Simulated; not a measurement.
# RbCu2Au2: one candidate of a structure search, part 4 of 4

The task: take a trial cell of RbCu2Au2 to zero force and stress.

DFT PBE+D3(BJ), scalar-relativistic, plane waves, PAW. Earlier steps stand in the parts before.

**5. Full relaxation**

The end of the coarse run is made exact in the group found at a tolerance of 0.06 Å and reduced to its primitive cell.

input.yaml

```yaml
crystal:
  lattice:
    - [3.2536363188, 0.0, 0.0]
    - [0.0, 3.2536363188, 0.0]
    - [0.0, 0.0, 10.1071836856]
  atoms:
    - { symbol: Rb, position: [0.5, 0.5, 0.5] }
    - { symbol: Cu, position: [0.0, 0.0, 0.0] }
    - { symbol: Cu, position: [0.5, 0.5, 0.0] }
    - { symbol: Au, position: [0.0, 0.0, 0.2458308925] }
    - { symbol: Au, position: [0.0, 0.0, 0.7541691075] }
basis:
  ecutwfc: 420
kpoints:
  mp_grid: { grid: [12, 12, 4] }
hamiltonian:
  xc: pbe
  dispersion: d3bj
scf:
  occupations: { method: gaussian, width: 0.1 }
output:
  forces: true
  stress: true
  eigenvalues: true
  write_density: true
  write_potential: true
  elf: true
  volumetric_format: npy
relax:
  adjacent_minimum: "off"
  f_tol: 0.01
  max_steps: 80
  cell: { stress_tol: 0.05 }
```

The run is started by

```sh
dft run input.yaml --threads 1 --pin off --max-ram 2560MiB --backend cpu --events-out ev --progress --plain --runs-dir out
```

Standard output:

```text
Warning: RAYON_NUM_THREADS=1 ignored (pool sized by the plan → 1); use --threads N
Engine: dft, aarch64-unknown-linux-gnu
Pseudopotentials: kind: paw
Pseudopotential: Rb, paw, valence charge 9, recommended cutoff 420 eV (normal), Rb.paw
Pseudopotential: Cu, paw, valence charge 19, recommended cutoff 420 eV (normal), Cu.paw
Pseudopotential: Au, paw, valence charge 19, recommended cutoff 420 eV (normal), Au.paw
Functional definition: PBE
  parameter kappa = 0.804
  parameter beta = 0.06672455060314922
  exchange = pbe_x(kappa = kappa, mu = beta*pi^2/3)
  correlation = pbe_c(beta = beta)
Crystal: 5 atoms, lattice volume = 106.996 Å³
Basis set: ecut = 420 eV, 2113 PW (Γ), exchange–correlation on 48×48×144 points (8 copies of the dense FFT grid, shifted against one another)
Bands: 51, of which v1, the nominal top of the filled ones, is band 43 counted from 1 (42 counted from 0)
Symmetry: 16 space group operations
Space group: P4/mmm (ITA 123), of the structure as read, at distance tolerance 4.7e-5 Å
k-points: 84 of 576
Non-local potential: Rb, projectors of the file, l = 0: 3, l = 1: 2, l = 2: 2
Non-local potential: Cu, projectors of the file, l = 0: 3, l = 1: 2, l = 2: 3, l = 3: 1
Non-local potential: Au, projectors of the file, l = 0: 3, l = 1: 2, l = 2: 2, l = 3: 1
PAW form: soft (Blöchl's): semilocal exchange-correlation on the pseudo side does not see the compensation charge
PAW one-centre angular grid: Rb, 110 points (default); XC on 64 Gauss nodes
PAW one-centre angular grid: Cu, 590 points (default); XC on 64 Gauss nodes
PAW one-centre angular grid: Au, 590 points (default); XC on 64 Gauss nodes
Initial density: superposition of atomic densities (neutral atoms: chi_scale 0, normalization atom), corrected by the library's trained network
Initial wavefunctions: pseudopotential atomic-orbital guess
Functional: x = pbe(κ = 0.804, μ = 0.2195149727645171), c = pbe(β = 0.06672455060314922)
SCF iter   1: F=—  HF=-42816.306793 eV  |F-HF|=—  |Δ(HF+E_count)|=         —  Δρ=7.04e-3  dr2=1.39e-1  ethr=1.77e-3  ⟨swp⟩=7.1  Hψ=16976  notcnv=0  defer=26
preconditioner: auto → Kerker (q_TF=auto, 2.626 Å⁻¹)  [metal: Δε(μ)=0.012 eV  Ē_g=8.315 eV  σ=0.100 eV  W_gap=0.07  n_scr=28 (ndim 8)  ℏωp=25.6 eV  f_vac=0.009  D(μ)=2.05/eV (n_scr^D=4)]
SCF iter   2: F=—  HF=-42816.300819 eV  |F-HF|=—  |Δ(HF+E_count)|=   5.97e-3  Δρ=2.07e-3  dr2=4.04e-2  ethr=1.63e-4  ⟨swp⟩=1.2  Hψ=4973  notcnv=0  defer=43
SCF iter   3: F=—  HF=-42816.298078 eV  |F-HF|=—  |Δ(HF+E_count)|=   2.74e-3  Δρ=2.05e-3  dr2=2.16e-2  ethr=4.76e-5  ⟨swp⟩=1.2  Hψ=4080  notcnv=0  defer=43
SCF iter   4: F=—  HF=-42816.296498 eV  |F-HF|=—  |Δ(HF+E_count)|=   1.58e-3  Δρ=6.23e-4  dr2=2.53e-3  ethr=2.54e-5  ⟨swp⟩=1.1  Hψ=4043  notcnv=0  defer=43
SCF iter   5: F=—  HF=-42816.296292 eV  |F-HF|=—  |Δ(HF+E_count)|=   2.06e-4  Δρ=3.20e-4  dr2=2.69e-4  ethr=2.98e-6  ⟨swp⟩=2.0  Hψ=5692  notcnv=0  defer=43
SCF iter   6: F=—  HF=-42816.296272 eV  |F-HF|=—  |Δ(HF+E_count)|=   2.06e-5  Δρ=2.42e-4  dr2=1.56e-4  ethr=3.17e-7  ⟨swp⟩=2.0  Hψ=6383  notcnv=0  defer=43
SCF iter   7: F=—  HF=-42816.296257 eV  |F-HF|=—  |Δ(HF+E_count)|=   1.52e-5  Δρ=2.72e-4  dr2=9.97e-5  ethr=1.83e-7  ⟨swp⟩=2.0  Hψ=7069  notcnv=0  defer=43
SCF iter   8: F=—  HF=-42816.296208 eV  |F-HF|=—  |Δ(HF+E_count)|=   4.91e-5  Δρ=7.02e-5  dr2=1.25e-5  ethr=1.17e-7  ⟨swp⟩=2.0  Hψ=5774  notcnv=0  defer=43
SCF iter   9: F=—  HF=-42816.296205 eV  |F-HF|=—  |Δ(HF+E_count)|=   2.02e-6  Δρ=2.54e-5  dr2=8.09e-7  ethr=1.47e-8  ⟨swp⟩=2.0  Hψ=6143  notcnv=0  defer=43
SCF iter  10: F=-42816.296206 eV  HF=-42816.296206 eV  |F-HF|=2.49e-8  |Δ(HF+E_count)|=   3.55e-7  Δρ=7.29e-6  dr2=7.19e-8  ethr=1.18e-10  ⟨swp⟩=12.5  Hψ=33970  notcnv=0
SCF 1 converged in 10 iterations: F = -42816.296206 eV  dr2 = 7.19e-8
relax step   1: F+E_penalty+E_count = -42816.29620587 eV  Δ(F+E_penalty+E_count) = +0.000e0 eV  max|allowed force component| = 4.911e-2 eV/Å  Δτ_max = 0.0000 Å  P = -0.033 GPa  Ω = 106.996 Å³  (10 SCF iters, dr2 threshold 1.00e-7 eV, accepted)
Crystal: 5 atoms, lattice volume = 106.797 Å³
Basis set: ecut = 420 eV, 2097 PW (Γ), exchange–correlation on 48×48×144 points (8 copies of the dense FFT grid, shifted against one another)
Initial density: handed on by an earlier stage of this run
Initial wavefunctions: those handed on with the density
iter 1 solved again at ethr=7.33e-7 eV; its pass at ethr=3.10e-3 eV (dr2=6.23e-4 eV) is discarded
SCF iter   1: F=—  HF=-42816.298351 eV  |F-HF|=—  |Δ(HF+E_count)|=         —  Δρ=5.22e-4  dr2=3.09e-4  ethr=7.33e-7  ⟨swp⟩=3.0  Hψ=19639  notcnv=0
preconditioner: auto → LDOS  [metal: Δε(μ)=0.032 eV  Ē_g=8.270 eV  σ=0.100 eV  W_gap=0.18  n_scr=28 (ndim 8)  ℏωp=25.7 eV  f_vac=0.013  D(μ)=2.22/eV (n_scr^D=10)  β→1.0]
SCF iter   2: F=—  HF=-42816.298343 eV  |F-HF|=—  |Δ(HF+E_count)|=   8.37e-6  Δρ=6.51e-4  dr2=6.04e-4  ethr=3.63e-7  ⟨swp⟩=2.0  Hψ=7364  notcnv=0
SCF iter   3: F=—  HF=-42816.298265 eV  |F-HF|=—  |Δ(HF+E_count)|=   7.78e-5  Δρ=5.18e-4  dr2=1.75e-4  ethr=3.63e-7  ⟨swp⟩=2.0  Hψ=7854  notcnv=0
SCF iter   4: F=—  HF=-42816.298229 eV  |F-HF|=—  |Δ(HF+E_count)|=   3.61e-5  Δρ=3.94e-5  dr2=2.11e-6  ethr=2.06e-7  ⟨swp⟩=2.0  Hψ=6727  notcnv=0
SCF iter   5: F=—  HF=-42816.298229 eV  |F-HF|=—  |Δ(HF+E_count)|=   3.27e-7  Δρ=2.36e-5  dr2=5.14e-7  ethr=5.88e-10  ⟨swp⟩=11.4  Hψ=34450  notcnv=0
SCF iter   6: F=-42816.298229 eV  HF=-42816.298229 eV  |F-HF|=1.45e-7  |Δ(HF+E_count)|=   1.27e-8  Δρ=1.45e-5  dr2=1.58e-7  ethr=5.88e-10  ⟨swp⟩=9.7  Hψ=29920  notcnv=0
SCF 2 converged in 6 iterations: F = -42816.298229 eV  dr2 = 1.58e-7
relax step   2: F+E_penalty+E_count = -42816.29822853 eV  Δ(F+E_penalty+E_count) = -2.023e-3 eV  max|allowed force component| = 2.223e-2 eV/Å  Δτ_max = 0.0017 Å  P = +0.118 GPa  Ω = 106.797 Å³  energy of the carried Pulay correction = +5.822e-5 eV  (6 SCF iters, dr2 threshold 5.00e-7 eV, accepted)
Crystal: 5 atoms, lattice volume = 107.353 Å³
Basis set: ecut = 420 eV, 2129 PW (Γ), exchange–correlation on 48×48×144 points (8 copies of the dense FFT grid, shifted against one another)
iter 1 solved again at ethr=3.98e-6 eV; its pass at ethr=3.10e-3 eV (dr2=3.39e-3 eV) is discarded
SCF iter   1: F=—  HF=-42816.299741 eV  |F-HF|=—  |Δ(HF+E_count)|=         —  Δρ=1.20e-3  dr2=3.44e-3  ethr=3.98e-6  ⟨swp⟩=2.0  Hψ=19048  notcnv=0
preconditioner: auto → LDOS  [metal: Δε(μ)=0.040 eV  Ē_g=8.260 eV  σ=0.100 eV  W_gap=0.22  n_scr=28 (ndim 8)  ℏωp=25.6 eV  f_vac=0.014  D(μ)=2.19/eV (n_scr^D=10)  β→1.0]
SCF iter   2: F=—  HF=-42816.299488 eV  |F-HF|=—  |Δ(HF+E_count)|=   2.53e-4  Δρ=1.47e-3  dr2=3.29e-3  ethr=3.98e-6  ⟨swp⟩=2.2  Hψ=7004  notcnv=0
SCF iter   3: F=—  HF=-42816.298955 eV  |F-HF|=—  |Δ(HF+E_count)|=   5.34e-4  Δρ=3.89e-4  dr2=1.20e-4  ethr=3.87e-6  ⟨swp⟩=2.0  Hψ=6116  notcnv=0
SCF iter   4: F=—  HF=-42816.298911 eV  |F-HF|=—  |Δ(HF+E_count)|=   4.37e-5  Δρ=3.66e-4  dr2=1.03e-4  ethr=1.42e-7  ⟨swp⟩=2.0  Hψ=7772  notcnv=0
SCF iter   5: F=—  HF=-42816.298894 eV  |F-HF|=—  |Δ(HF+E_count)|=   1.73e-5  Δρ=1.12e-4  dr2=1.03e-5  ethr=1.21e-7  ⟨swp⟩=2.0  Hψ=4921  notcnv=0
SCF iter   6: F=—  HF=-42816.298893 eV  |F-HF|=—  |Δ(HF+E_count)|=   1.15e-6  Δρ=4.68e-5  dr2=1.52e-6  ethr=1.21e-8  ⟨swp⟩=2.0  Hψ=5237  notcnv=0
SCF iter   7: F=-42816.298892 eV  HF=-42816.298892 eV  |F-HF|=1.10e-8  |Δ(HF+E_count)|=   2.84e-7  Δρ=5.40e-6  dr2=2.18e-8  ethr=2.51e-10  ⟨swp⟩=7.5  Hψ=30990  notcnv=0
SCF 3 converged in 7 iterations: F = -42816.298892 eV  dr2 = 2.18e-8
relax step   3: F+E_penalty+E_count = -42816.29889225 eV  Δ(F+E_penalty+E_count) = -6.637e-4 eV  max|allowed force component| = 2.608e-4 eV/Å  Δτ_max = 0.0005 Å  P = -0.078 GPa  Ω = 107.353 Å³  energy of the carried Pulay correction = -1.041e-4 eV  (7 SCF iters, dr2 threshold 2.13e-7 eV, accepted)
Crystal: 5 atoms, lattice volume = 107.164 Å³
iter 1 solved again at ethr=1.71e-7 eV; its pass at ethr=3.10e-3 eV (dr2=1.46e-4 eV) is discarded
SCF iter   1: F=—  HF=-42816.299061 eV  |F-HF|=—  |Δ(HF+E_count)|=         —  Δρ=2.65e-4  dr2=1.78e-4  ethr=1.71e-7  ⟨swp⟩=2.3  Hψ=17074  notcnv=0
preconditioner: auto → LDOS  [metal: Δε(μ)=0.044 eV  Ē_g=8.255 eV  σ=0.100 eV  W_gap=0.25  n_scr=28 (ndim 8)  ℏωp=25.6 eV  f_vac=0.014  D(μ)=2.22/eV (n_scr^D=10)  β→1.0]
SCF iter   2: F=—  HF=-42816.299047 eV  |F-HF|=—  |Δ(HF+E_count)|=   1.48e-5  Δρ=3.51e-4  dr2=1.31e-4  ethr=1.71e-7  ⟨swp⟩=2.0  Hψ=6978  notcnv=0
SCF iter   3: F=—  HF=-42816.299019 eV  |F-HF|=—  |Δ(HF+E_count)|=   2.77e-5  Δρ=9.29e-5  dr2=5.52e-6  ethr=1.54e-7  ⟨swp⟩=2.0  Hψ=6070  notcnv=0
SCF iter   4: F=—  HF=-42816.298995 eV  |F-HF|=—  |Δ(HF+E_count)|=   2.43e-5  Δρ=9.01e-5  dr2=6.39e-6  ethr=6.50e-9  ⟨swp⟩=2.0  Hψ=7788  notcnv=0
SCF iter   5: F=—  HF=-42816.298993 eV  |F-HF|=—  |Δ(HF+E_count)|=   1.27e-6  Δρ=1.75e-5  dr2=2.56e-7  ethr=6.50e-9  ⟨swp⟩=2.0  Hψ=6042  notcnv=0
SCF iter   6: F=—  HF=-42816.298993 eV  |F-HF|=—  |Δ(HF+E_count)|=   3.93e-9  Δρ=1.51e-5  dr2=1.53e-7  ethr=3.01e-10  ⟨swp⟩=2.0  Hψ=7848  notcnv=0
SCF iter   7: F=-42816.298993 eV  HF=-42816.298993 eV  |F-HF|=1.37e-8  |Δ(HF+E_count)|=   1.87e-8  Δρ=4.62e-6  dr2=1.47e-8  ethr=2.21e-11  ⟨swp⟩=7.0  Hψ=28186  notcnv=0
SCF 4 converged in 7 iterations: F = -42816.298993 eV  dr2 = 1.47e-8
relax step   4: F+E_penalty+E_count = -42816.29899333 eV  Δ(F+E_penalty+E_count) = -1.011e-4 eV  max|allowed force component| = 1.141e-3 eV/Å  Δτ_max = 0.0003 Å  P = +0.007 GPa  Ω = 107.164 Å³  energy of the carried Pulay correction = -4.912e-5 eV  (7 SCF iters, dr2 threshold 1.88e-8 eV, accepted)
Initial wavefunctions: pseudopotential atomic-orbital guess (no wavefunctions were taken with the density)
iter 1 solved again at ethr=1.50e-6 eV; its pass at ethr=3.10e-3 eV (dr2=1.28e-3 eV) is discarded
SCF iter   1: F=—  HF=-42816.298676 eV  |F-HF|=—  |Δ(HF+E_count)|=         —  Δρ=1.80e-4  dr2=8.06e-7  ethr=1.50e-6  ⟨swp⟩=3.0  Hψ=27215  notcnv=0
eigensolver tolerance schedule: the retry pair's looser diagonalisation over-reported the residual by 1585.46 of it (diagonalisation noise at 3.35 of the residual, at the tolerance the schedule requests for it); recorded, not acted on — ethr = c·dr2/N_el stays at c = 1.0e-1
preconditioner: auto → LDOS  [metal: Δε(μ)=0.044 eV  Ē_g=8.258 eV  σ=0.100 eV  W_gap=0.24  n_scr=28 (ndim 8)  ℏωp=25.6 eV  f_vac=0.014  D(μ)=2.22/eV (n_scr^D=10)  β→1.0]
SCF iter   2: F=—  HF=-42816.299026 eV  |F-HF|=—  |Δ(HF+E_count)|=   3.50e-4  Δρ=1.32e-5  dr2=1.80e-7  ethr=9.48e-10  ⟨swp⟩=2.9  Hψ=9235  notcnv=0
SCF iter   3: F=—  HF=-42816.299026 eV  |F-HF|=—  |Δ(HF+E_count)|=   4.36e-8  Δρ=2.35e-5  dr2=3.78e-7  ethr=2.12e-10  ⟨swp⟩=2.0  Hψ=7856  notcnv=0  recentre
SCF iter   4: F=—  HF=-42816.299026 eV  |F-HF|=—  |Δ(HF+E_count)|=   7.34e-8  Δρ=2.97e-6  dr2=6.20e-9  ethr=2.12e-10  ⟨swp⟩=2.0  Hψ=7501  notcnv=0
SCF iter   5: F=—  HF=-42816.299026 eV  |F-HF|=—  |Δ(HF+E_count)|=   1.10e-8  Δρ=9.93e-7  dr2=1.60e-9  ethr=7.30e-12  ⟨swp⟩=2.0  Hψ=6149  notcnv=0
SCF iter   6: F=—  HF=-42816.299026 eV  |F-HF|=—  |Δ(HF+E_count)|=  7.71e-10  Δρ=8.67e-7  dr2=5.92e-10  ethr=1.88e-12  ⟨swp⟩=2.0  Hψ=6390  notcnv=0
SCF iter   7: F=-42816.299026 eV  HF=-42816.299026 eV  |F-HF|=4.37e-11  |Δ(HF+E_count)|=  1.02e-10  Δρ=1.81e-7  dr2=2.61e-11  ethr=1.00e-12  ⟨swp⟩=5.2  Hψ=23146  notcnv=0
SCF 5 converged in 7 iterations: F = -42816.299026 eV  dr2 = 2.61e-11
relax step   5: F+E_penalty+E_count = -42816.29902577 eV  Δ(F+E_penalty+E_count) = -3.245e-5 eV  max|allowed force component| = 1.212e-3 eV/Å  Δτ_max = 0.0000 Å  P = +0.006 GPa  Ω = 107.164 Å³  stress off target by 1.75e-2 GPa  SCF on the basis re-selected at this cell (its energy is not comparable with the rows above)  (7 SCF iters)
basis re-selected at this cell: Δ(F+E_penalty+E_count) = -3.245e-5 eV, ΔP = -0.000 GPa vs the last step (what re-selecting the basis moved, of the pressure what is left beyond the Pulay correction that the steps carried, after the strain that the cell walked since its last selection, with what the two solves' SCF thresholds leave and, on support functions, any second-order correction that the steps lacked; it is no measure of the basis error at this ecutwfc). This SCF's stress stands 1.75e-2 GPa from its target on what of the cell is left free (relax.cell.stress_tol is 5.00e-2 GPa) and its largest allowed force component is 1.21e-3 eV/Å (relax.f_tol is 1.00e-2 eV/Å): within both
SCF converged after 7 iterations
Free energy (F): -42816.299026 eV
Harris-Foulkes:  -42816.299026 eV  (|F-HF|=4.37e-11)
Internal energy: -42816.287942 eV  (E = F + TS)
E sigma→0 (E₀):  -42816.293484 eV
Entropy (-TS):   -0.011084 eV (-2.217 meV/atom)
Fermi energy:    11.550028 eV
--- Per-component energies (eV) ---
  E_band       = -1637.960283
  E_kinetic    = 2006.492530
  E_local      = -21976.352828  (includes V_loc(G=0)·N_el)
  E_nonlocal   = 1109.569939
  E_hartree    = 9908.870987
  E_xc         = -763.697610
  E_vxc        = -915.453516  (∫ρ·V_xc dr)
  E_paw        = -25365.434624  (= ΣΔE_a)
  E_vpaw       = -1679.961657  (= ΣTr[D̂ρ^β])
  E_aug_tail   = 0.003406  (compensation charges beyond the density's cutoff)
  E_ewald      = -7733.598929
  E_disp       = -2.140812  (pairwise vdW)
  E_smearing   = -0.011084  (= −TS)
  E_closure    = -0.000000  (closes the sum)
  Σ components = -42816.299026   (vs F -42816.299026, Δ=0.00e0)
--- Forces (eV/Å), atoms counted from 1 ---
  atom   1  Rb    -0.00000000     0.00000000     0.00000000
  atom   2  Cu    -0.00000000    -0.00000000     0.00000000
  atom   3  Cu    -0.00000000     0.00000000     0.00000000
  atom   4  Au    -0.00000000     0.00000000     0.00121225
  atom   5  Au     0.00000000    -0.00000000    -0.00121225
  max |Σ_I F_I| component: 7.00e-30 eV/Å
--- Stress (GPa, compression-positive) ---
        0.000980       0.000000       0.000000
        0.000000       0.000980       0.000000
        0.000000       0.000000       0.017470
  P = ⅓ Tr σ = 0.0065 GPa (0.065 kbar)
--- Band table (eV; the first three rows and the last of 84) ---
  k-point 0: bands = ["-100.6180", "-100.2538", "-92.9710", "-92.9710", "-58.0407", "-58.0407", "-57.9665", "-57.7083", "-57.7083", "-57.4839", "-44.5289", "-44.5280", "-44.3515", "-44.3515", "-44.3515", "-44.3515", "-16.2727", "-0.4176", "0.4667", "0.4667", "4.3593", "6.9384", "7.1571", "7.2995", "7.3275", "7.7025", "7.7220", "7.8568", "7.8820", "8.2064", "8.2064", "8.7735", "8.7735", "9.3504", "9.3590", "9.4942", "9.4942", "9.6595", "10.2479", "10.2479", "10.2836", "10.5878", "11.2282", "13.0530", "14.3194", "15.2987", "18.1106", "18.3838", "18.3838", "19.7417", "19.7417"]
  k-point 1: bands = ["-100.6180", "-100.2538", "-92.9710", "-92.9710", "-58.0407", "-58.0407", "-57.9665", "-57.7083", "-57.7083", "-57.4839", "-44.5289", "-44.5280", "-44.3515", "-44.3515", "-44.3515", "-44.3515", "-16.2727", "-0.4184", "0.4667", "0.4667", "4.3974", "6.6511", "7.2302", "7.3009", "7.4832", "7.6964", "7.7220", "7.8094", "7.8616", "8.2149", "8.2149", "8.7543", "8.7543", "9.3498", "9.3596", "9.5056", "9.5056", "10.0160", "10.2485", "10.2485", "10.3313", "10.5878", "11.2282", "12.2489", "14.8690", "15.2985", "18.2107", "18.2843", "18.2843", "20.0014", "20.0014"]
  k-point 2: bands = ["-100.6180", "-100.2538", "-92.9710", "-92.9710", "-58.0407", "-58.0407", "-57.9665", "-57.7083", "-57.7083", "-57.4839", "-44.5289", "-44.5280", "-44.3515", "-44.3515", "-44.3515", "-44.3515", "-16.2727", "-0.4192", "0.4667", "0.4667", "4.4384", "6.4662", "7.2553", "7.3023", "7.6107", "7.6905", "7.7179", "7.7220", "7.8660", "8.2240", "8.2240", "8.7350", "8.7350", "9.3492", "9.3601", "9.5165", "9.5165", "10.2243", "10.2491", "10.2491", "10.5878", "11.0732", "11.0878", "11.2282", "15.2155", "15.2982", "18.2027", "18.2027", "18.3391", "20.2968", "20.2968"]
  k-point 83: bands = ["-100.6168", "-100.2546", "-92.9701", "-92.9701", "-58.0512", "-58.0512", "-57.9656", "-57.7021", "-57.7021", "-57.4841", "-44.5253", "-44.5244", "-44.3731", "-44.3731", "-44.3731", "-44.3731", "-15.8177", "-1.0657", "-1.0657", "0.2580", "7.1156", "7.4350", "7.4350", "7.5751", "7.7524", "7.8401", "7.8401", "8.0156", "8.0288", "8.1078", "9.1468", "9.1468", "9.5536", "9.8203", "9.8485", "9.8683", "10.1493", "10.3547", "10.3547", "10.4997", "11.9942", "11.9942", "12.1724", "13.7055", "14.5081", "15.3342", "15.3342", "15.5302", "15.5302", "15.7258", "16.0129"]
--- Relaxed structure (4 steps of the walk, 4 accepted, 1 SCFs on fresh bases) ---
  F+E_penalty+E_count = -42816.29902577 eV   max|allowed force component| = 1.212e-3 eV/Å   (the final SCF, on the basis selected at the relaxed cell)
  cell:  # Å, volume = 107.1642 Å³
    - [3.269075258583579, -8.249610660422077e-34, -4.1248053302110387e-35]
    - [-1.0064525005714935e-33, 3.269075258583579, -1.1054478284965584e-33]
    - [-3.331485720672637e-34, -3.4339929736164105e-33, 10.027662953882235]
  atoms:
    - { symbol: Rb, position: [0.5, 0.5, 0.49999999999999994] }
    - { symbol: Cu, position: [-2.390039188990789e-34, -1.620875026829723e-35, -1.0727045299772274e-21] }
    - { symbol: Cu, position: [0.5, 0.5, -1.0727045299772227e-21] }
    - { symbol: Au, position: [-1.1422428862394925e-35, -1.1006227001012124e-35, 0.24607737284689674] }
    - { symbol: Au, position: [2.1147679023373245e-34, -1.285601305160232e-35, 0.753922627153103] }
```

Run time: 4.9 min. Hardware: 1 thread of Arm Neoverse N1, shared host; peak memory 0.61 GiB.

The steps of the relaxation:

| step | energy from step 1 (eV/cell) | largest force component (eV/Å) | pressure (GPa) | volume (Å³) |
| --- | --- | --- | --- | --- |
| 1 | 0.0000 | 0.0491 | -0.03 | 107.00 |
| 2 | -0.0020 | 0.0222 | 0.12 | 106.80 |
| 3 | -0.0027 | 0.0003 | -0.08 | 107.35 |
| 4 | -0.0028 | 0.0011 | 0.01 | 107.16 |
| 5 | -0.0028 | 0.0012 | 0.01 | 107.16 |

Step 1 is the start. Step 5 repeats the geometry before it on a plane-wave basis chosen anew for that cell, so its energy need not be comparable with the rows above.

|  | before | after | change |
| --- | --- | --- | --- |
| a (Å) | 3.254 | 3.269 | +0.5 % |
| b (Å) | 3.254 | 3.269 | +0.5 % |
| c (Å) | 10.107 | 10.028 | -0.8 % |
| volume (Å³/atom) | 21.40 | 21.43 | +0.2 % |
| shortest distance (Å) | 2.301 | 2.312 | +0.5 % |
| space group (0.01 Å) | P4/mmm | P4/mmm | same |

Forces and stress were held to the start's 16 operations: a distortion of lower symmetry was not tested.

Density in a lattice plane of the grid's cell (edges 3.27 and 10.03 Å, at 1.000 of the third edge), which holds Cu and Au.

Ten even steps from '0' (0.03 e/Å³) to '9' (70.12 e/Å³):
```
10000000
00000000
00000000
10000000
21000001
00000000
00000000
00000000
00000000
00000000
00000000
00000000
00000000
00000000
21000001
10000000
00000000
00000000
10000000
92000002
```
Columns run along the first of these edges and rows up along the second, over one cell in 8 and 20 even steps from the bottom left corner. Atoms in the plane (fractional): Cu at (1.00, 1.00), Au at (1.00, 0.25), Au at (0.00, 0.75).

ELF in the same plane.

Ten even steps from ' ' (0.02) to '@' (0.93):
```
--::..::::::..::
................
----::......::--
**++==::..::==++
%%**==::..::==**
**++==::..::==++
------::..::----
----..      ..--
..              
                
..              
----..      ..--
------::..::----
**++==::..::==++
%%**==::..::==**
**++==::..::==++
----::......::--
................
--::..::::::..::
@@++..::::::..++
```
Columns run along the first of these edges and rows up along the second, over one cell in 8 and 20 even steps from the bottom left corner. Atoms in the plane (fractional): Cu at (1.00, 1.00), Au at (1.00, 0.25), Au at (0.00, 0.75).

Both are smooth fields of the valence electrons: close to the nuclei they are not physical.

**6. What came out**

This closing draws on all 4 parts. Changes of volume or cell count from the first structure of part 1.

| quantity | value |
| --- | --- |
| symmetry at the end (tolerance 0.05 Å) | space group P4/mmm (No. 123) |
| conventional cell | a = 3.269 Å, b = 3.269 Å, c = 10.028 Å, α = 90.00°, β = 90.00°, γ = 90.00° |
| volume | 21.43 Å³/atom |
| energy over the elements | +0.53 eV/atom |
| gap on the mesh | none (metal) |

In words: The space group P4/mmm (No. 123) is kept, and the volume per atom shrinks by 42.2 % from the first guess. The formation energy is positive, so the separate elements lie lower. No finished test with a distortion of lower symmetry is shown, so the end may be a saddle point. The runs treat Au without spin-orbit coupling.
